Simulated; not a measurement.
# ZrHg3: the cost of one run

Program: an electronic-structure code. Level of theory: DFT PBEsol, scalar-relativistic, plane waves, PAW. These are calculated values, not measurements.

### 1 The structure to begin with

Symmetry: Pm-3m, No. 221, cubic system. The conventional cell has a = 4.365 Å, b = 4.365 Å, c = 4.365 Å, α = 90.00°, β = 90.00°, γ = 90.00°. Zr (site symmetry m-3m) is surrounded by 12 Hg at 3.09 Å. Around Hg (site symmetry 4/mmm) lie 4 Zr at 3.09 Å and 8 Hg at 3.09 Å.

Coordinates:

```xyz
4
Lattice="4.3652 0.0000 0.0000 0.0000 4.3652 0.0000 0.0000 0.0000 4.3652" Properties=species:S:1:pos:R:3 pbc="T T T"
Zr    0.0000    0.0000    0.0000
Hg    0.0000    2.1826    2.1826
Hg    2.1826    0.0000    2.1826
Hg    2.1826    2.1826    0.0000
```

Source of the structure: the Crystallography Open Database.

(A quick probe on a coarse mesh, which set the mesh and smearing, is not shown.)

### 3 Relaxing cell and atoms

File input.yaml:

```yaml
crystal:
  lattice:
    - [4.3652, 0.0, 0.0]
    - [0.0, 4.3652, 0.0]
    - [0.0, 0.0, 4.3652]
  atoms:
    - { symbol: Zr, position: [0.0, 0.0, 0.0] }
    - { symbol: Hg, position: [0.0, 0.5, 0.5] }
    - { symbol: Hg, position: [0.5, 0.0, 0.5] }
    - { symbol: Hg, position: [0.5, 0.5, 0.0] }
basis:
  ecutwfc: 420
kpoints:
  mp_grid: { grid: [10, 10, 10] }
hamiltonian:
  xc: pbesol
scf:
  occupations: { method: gaussian, width: 0.1 }
output:
  forces: true
  stress: true
  eigenvalues: true
relax:
  adjacent_minimum: "off"
  f_tol: 0.005
  max_steps: 80
  cell: { stress_tol: 0.05 }
```

Command:

```bash
dft run input.yaml --threads 1 --pin off --max-ram 2560MiB --backend cpu --events-out ev --progress --plain --runs-dir out
```

Q: Estimate wall time and peak memory on 1 thread of Arm Neoverse V1, shared host.

About 42 s, with a peak of 0.41 GiB.
